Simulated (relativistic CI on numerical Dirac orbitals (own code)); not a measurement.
# Eu: one ion under different settings, part 2 of 2

Aim: see what numerical and physical settings do to the SCF, the total energy and the lowest levels of Eu.

Calculated with an in-house relativistic CI code, version 3; Dirac-Coulomb-Breit CI, KLI orbitals optimised for each configuration. Earlier steps stand in the parts before.

## 6. Breit term off

Settings, as recorded:

```ini
atom Eu  Z=63  charge=0  electrons=63
nucleus A=153  rms_radius_fm=5.1115
hamiltonian dirac-coulomb  breit=off  qed=on  c_scale=1
orbitals kli  potential=per-configuration
slater_scale 1
correlation none
mixing on
grid step=0.0125 r_max=259.4
scf mixing=0.4 start=green max_iterations=150 tolerance=2e-08 node_fill=0.05
configurations
  [Xe] 4f7 6s2
end
```

Results of the run:

```text
{
  "status": "converged",
  "levels [i, E_cm, J2, conf, term, w_term]": [
    [0, 0, 7, "4f7", "8S*", 0.9777],
    [1, 32636.191, 7, "4f7", "6P*", 0.8011],
    [2, 33067.028, 5, "4f7", "6P*", 0.8677],
    [3, 33517.591, 3, "4f7", "6P*", 0.9229],
    [4, 35482.869, 7, "4f7", "6I*", 0.9398],
    [5, 35834.237, 9, "4f7", "6I*", 0.956],
    [6, 36149.013, 11, "4f7", "6I*", 0.9689],
    [7, 36330.181, 17, "4f7", "6I*", 0.9662],
    "... 22 more rows left out ..."
  ],
  "total_energy [Ha]": -10840.26704,
  "n_levels_all": 327,
  "overlap": 1.56582e-11,
  "scf_iterations": [55],
  "orbital_energies [Ha]": {"1s": -1774.14, "2s": -291.45, "2p1/2": -276.429, "2p3/2": -252.679, "3s": -64.4304, "3p1/2": -57.9675, "3p3/2": -53.1142, "3d3/2": -41.9681, "3d5/2": -40.9133, "4s": -13.0502, "4p1/2": -10.5524, "4p3/2": -9.49349, "4d3/2": -5.38517, "4d5/2": -5.19552, "5s": -1.94155, "5p1/2": -1.27348, "5p3/2": -1.13501, "6s": -0.442292, "4f5/2": -0.428737, "4f7/2": -0.406158},
  "configurations [conf, odd, states, E_av_Ha, breit_Ha, qed_Ha]": [
    ["4f7", 1, 3432, -10846.43139, 0, 6.578]
  ],
  "scf_steps of the first configuration [iteration, E_Ha, residual, outer_eigenvalue_Ha]": [
    [1, -10843.0041, 0.992, -0.193],
    [1, "-", "-", "4f5/2 not found"],
    [3, -10844.96192, 0.688, -0.1819],
    [4, -10845.80223, 0.6, -0.1745],
    [5, -10846.23774, 0.279, -0.2141],
    [6, -10846.23715, 0.28, -0.2138],
    [7, -10846.36204, 0.154, -0.3068],
    [8, -10846.35002, 0.173, -0.2917],
    [9, -10846.36117, 0.164, -0.308],
    [10, -10846.37415, 0.15, -0.3135],
    ["...", "...", "...", "..."],
    [46, -10846.43142, 8.82e-05, -0.4422],
    [47, -10846.43139, 7.66e-05, -0.4423],
    [48, -10846.4314, 1.37e-05, -0.4423],
    [49, -10846.43139, 1.14e-05, -0.4423],
    [50, -10846.43139, 2.43e-06, -0.4423],
    [51, -10846.43139, 1.6e-06, -0.4423],
    [52, -10846.43139, 4.19e-07, -0.4423],
    [53, -10846.43139, 2.4e-07, -0.4423],
    [54, -10846.43139, 2.03e-08, -0.4423],
    [55, -10846.43139, 7.11e-09, -0.4423]
  ]
}
```

It took 0.28 s on 1 thread of Intel Xeon 6975P-C, shared host.

## 7. Potential mixing 1.3

Settings, as recorded:

```ini
atom Eu  Z=63  charge=0  electrons=63
nucleus A=153  rms_radius_fm=5.1115
hamiltonian dirac-coulomb  breit=on  qed=on  c_scale=1
orbitals kli  potential=per-configuration
slater_scale 1
correlation none
mixing on
grid step=0.0125 r_max=259.4
scf mixing=1.3 start=green max_iterations=87 tolerance=2e-08 node_fill=0.05
configurations
  [Xe] 4f7 6s2
end
```

Results of the run:

```text
{
  "status": "converged",
  "levels [i, E_cm, J2, conf, term, w_term]": [
    [0, 0, 7, "4f7", "8S*", 0.9806],
    [1, 32816.064, 7, "4f7", "6P*", 0.8213],
    [2, 33197.578, 5, "4f7", "6P*", 0.8809],
    [3, 33585.576, 3, "4f7", "6P*", 0.9316],
    [4, 35568.287, 7, "4f7", "6I*", 0.9481],
    [5, 35826.322, 9, "4f7", "6I*", 0.9618],
    [6, 35990.592, 17, "4f7", "6I*", 0.9706],
    [7, 36045.559, 11, "4f7", "6I*", 0.973],
    "... 22 more rows left out ..."
  ],
  "total_energy [Ha]": -10830.447053,
  "n_levels_all": 327,
  "overlap": 1.56594e-11,
  "scf_iterations": [76],
  "orbital_energies [Ha]": {"1s": -1774.14, "2s": -291.45, "2p1/2": -276.429, "2p3/2": -252.679, "3s": -64.4304, "3p1/2": -57.9675, "3p3/2": -53.1142, "3d3/2": -41.9681, "3d5/2": -40.9133, "4s": -13.0502, "4p1/2": -10.5524, "4p3/2": -9.49349, "4d3/2": -5.38517, "4d5/2": -5.19552, "5s": -1.94155, "5p1/2": -1.27348, "5p3/2": -1.13501, "6s": -0.442292, "4f5/2": -0.428737, "4f7/2": -0.406158},
  "configurations [conf, odd, states, E_av_Ha, breit_Ha, qed_Ha]": [
    ["4f7", 1, 3432, -10846.43139, 9.819, 6.578]
  ],
  "scf_steps of the first configuration [iteration, E_Ha, residual, outer_eigenvalue_Ha]": [
    [1, -10843.0041, 0.992, -0.193],
    [2, -10810.42324, 3.82, -0.1417],
    [3, -10844.46697, 0.559, -0.3877],
    [4, -10846.24841, 0.435, -0.2918],
    [5, -10846.40562, 0.282, -0.2753],
    [6, -10846.41732, 0.25, -0.2865],
    [7, -10846.42979, 0.153, -0.2351],
    [8, -10846.43102, 0.128, -0.2237],
    [9, -10846.43177, 0.119, -0.2195],
    [10, -10846.4338, 0.161, -0.2046],
    ["...", "...", "...", "..."],
    [67, -10846.43027, 0.00465, -0.4425],
    [68, -10846.43071, 0.00314, -0.4424],
    [69, -10846.43065, 0.00286, -0.4425],
    [70, -10846.43148, 0.0004, -0.4423],
    [71, -10846.43136, 0.000143, -0.4423],
    [72, -10846.43141, 6.52e-05, -0.4423],
    [73, -10846.43139, 7.12e-06, -0.4423],
    [74, -10846.43139, 1.93e-06, -0.4423],
    [75, -10846.43139, 2.52e-07, -0.4423],
    [76, -10846.43139, 1.57e-08, -0.4423]
  ]
}
```

It took 0.37 s on 1 thread of Intel Xeon 6975P-C, shared host.

An extreme setting, but here it did no harm: energy and levels are those of the usual run.

## 8. Tolerance 0.05

Changes to the settings of step 7:

```diff
@@ -8,3 +8,3 @@
 grid step=0.0125 r_max=259.4
-scf mixing=1.3 start=green max_iterations=87 tolerance=2e-08 node_fill=0.05
+scf mixing=0.4 start=green max_iterations=98 tolerance=0.05 node_fill=0.05
 configurations
```

Results of the run:

```text
{
  "status": "converged",
  "levels [i, E_cm, J2, conf, term, w_term]": [
    [0, 0, 7, "4f7", "8S*", 0.9805],
    [1, 32783.153, 7, "4f7", "6P*", 0.8205],
    [2, 33166.251, 5, "4f7", "6P*", 0.8804],
    [3, 33555.857, 3, "4f7", "6P*", 0.9313],
    [4, 35536.361, 7, "4f7", "6I*", 0.9477],
    [5, 35795.828, 9, "4f7", "6I*", 0.9616],
    [6, 35961.573, 17, "4f7", "6I*", 0.9705],
    [7, 36016.273, 11, "4f7", "6I*", 0.9728],
    "... 22 more rows left out ..."
  ],
  "total_energy [Ha]": -10830.454763,
  "n_levels_all": 327,
  "overlap": 1.58618e-11,
  "scf_iterations": [31],
  "orbital_energies [Ha]": {"1s": -1773.14, "2s": -291.29, "2p1/2": -276.181, "2p3/2": -252.477, "3s": -64.4324, "3p1/2": -57.9588, "3p3/2": -53.1108, "3d3/2": -41.9864, "3d5/2": -40.933, "4s": -13.0439, "4p1/2": -10.5437, "4p3/2": -9.48573, "4d3/2": -5.38113, "4d5/2": -5.19166, "5s": -1.9412, "5p1/2": -1.27376, "5p3/2": -1.13584, "6s": -0.440085, "4f5/2": -0.42801, "4f7/2": -0.405379},
  "configurations [conf, odd, states, E_av_Ha, breit_Ha, qed_Ha]": [
    ["4f7", 1, 3432, -10846.42805, 9.81, 6.575]
  ],
  "scf_steps of the first configuration [iteration, E_Ha, residual, outer_eigenvalue_Ha]": [
    [1, -10843.0041, 0.992, -0.193],
    [1, "-", "-", "4f5/2 not found"],
    [3, -10844.96192, 0.688, -0.1819],
    [4, -10845.80223, 0.6, -0.1745],
    [5, -10846.23774, 0.279, -0.2141],
    [6, -10846.23715, 0.28, -0.2138],
    [7, -10846.36204, 0.154, -0.3068],
    [8, -10846.35002, 0.173, -0.2917],
    [9, -10846.36117, 0.164, -0.308],
    [10, -10846.37415, 0.15, -0.3135],
    ["...", "...", "...", "..."],
    [22, -10846.34096, 0.433, -0.3458],
    [23, -10846.42148, 0.265, -0.1694],
    [24, -10846.42905, 0.172, -0.2254],
    [25, -10846.43372, 0.13, -0.246],
    [26, -10846.43251, 0.119, -0.2594],
    [27, -10846.42135, 0.26, -0.1681],
    [28, -10846.42371, 0.219, -0.1976],
    [29, -10846.4226, 0.223, -0.1967],
    [30, -10846.43122, 0.0689, -0.3316],
    [31, -10846.42805, 0.0253, -0.4401]
  ]
}
```

Run time: 0.21 s. Hardware: 1 thread of Intel Xeon 6975P-C, shared host.

This setting is unsound; the numbers are not properties of the ion.

## 9. Comparison

The summary covers parts 1 to 2.

| setting | total energy less usual (Ha) | largest shift of a level among the lowest eight of both runs, same label and place (cm⁻¹) | SCF iterations | time | lowest level | kind of change |
| --- | --- | --- | --- | --- | --- | --- |
| usual | 0 | 0 | 55 | 0.29 s | 4f7 8S°7/2 | - |
| potential mixing 0.7 | 0 | 0 | 33 | 0.21 s | 4f7 8S°7/2 | numerical |
| QED terms off | -6.58 | 8.86 | 55 | 0.27 s | 4f7 8S°7/2 | model term |
| iteration limit 30, speed-of-light factor 10 | 407 | 3600 | 12 | 0.14 s | 4f7 8S°7/2 | unphysical constant |
| Breit term off | -9.82 | 340 | 55 | 0.28 s | 4f7 8S°7/2 | model term |
| potential mixing 1.3 | 0 | 0 | 76 | 0.37 s | 4f7 8S°7/2 | extreme, harmless here |
| tolerance 0.05 | -0.00771 | 32.9 | 31 | 0.21 s | 4f7 8S°7/2 | unsound |

## 10. What came out

| quantity | value |
| --- | --- |
| lowest level, usual settings | 4f7 8S°7/2 |
| total energy | -10830.4471 Ha |
| first excitation | 32816 cm⁻¹ |

**Reading.** Among the runs whose levels can be followed, they move most under «iteration limit 30, speed-of-light factor 10» (unphysical constant), by up to 3600 cm⁻¹. No visible change in the result comes from «potential mixing 0.7» or «potential mixing 1.3». Only the listed configurations are in the model. Near neutrality, missing correlation can shift configurations against each other by thousands of cm⁻¹.
